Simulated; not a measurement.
This script drives the program, Python API.

`run_bde.py`
```python
import dft as az


def energy(molecule, charge=0, unpaired=0):
    calc = molecule.calculation().basis(gaussian='def2-SVP').functional('r2scan0')
    if charge:
        calc = calc.charge(charge)
    if unpaired:
        calc = calc.spin('collinear', total=unpaired)
    return calc.run(threads=1).report['free_energy_ev']

def without(molecule, index):
    rest = az.Crystal.molecule()
    for i, site in enumerate(molecule.cartesian_sites):
        if i != index:
            rest = rest.atom(site.symbol, site.position_ang)
    return rest

geometry_ang = [
    ('N', (-1.883, 1.0701, -1.1144)),
    ('Al', (-0.714, 0.1413, -0.0245)),
    ('C', (0.5598, -1.331, 0.2149)),
    ('C', (1.133, -0.0159, 0.8573)),
    ('H', (-1.4011, 1.3928, -1.9985)),
    ('H', (-2.1706, 2.0073, -0.6123)),
    ('H', (0.3493, -2.1099, 0.9753)),
    ('H', (1.2223, -1.6129, -0.6691)),
    ('H', (1.9255, 0.4534, 0.3799)),
    ('H', (1.0619, -0.0464, 1.9943)),
]
mol = az.Crystal.molecule()
for symbol, xyz in geometry_ang:
    mol = mol.atom(symbol, xyz)

whole = energy(mol, 0)
hydrogen = energy(az.Crystal.molecule().atom('H', (0, 0, 0)), 0, 1)
print(f'E(molecule) = {whole:.5f} eV, E(H) = {hydrogen:.5f} eV')
for index in [5, 9]:
    radical = energy(without(mol, index), 0, 1)
    print(f'H{index}: homolysis {(radical + hydrogen - whole):.3f} eV')
```

It is started by `python run_bde.py`. How long does it take on 1 thread of Intel(R) Xeon(R) 6975P-C (Granite Rapids) (shared host), and how much memory does it need?

It took about 17 s, with a peak of 0.31 GiB, for 4 runs of the engine.

```console
$ python run_bde.py
E(molecule) = -10248.57663 eV, E(H) = -13.58464 eV
H5: homolysis 4.367 eV
H9: homolysis 4.392 eV
```

Caveats:
- Total energies depend on the basis set; only differences at equal settings carry meaning.
- The geometry is a force-field or estimated start, not a minimum of this method, and the basis set is short of its limit. All parts are taken at fixed geometry, without zero-point energy.
- The expectation value of S² is noticeably off S(S+1) in at least one run, so that state is spin-contaminated.

(Lines on the test bed's own set-up are left out of the output.)
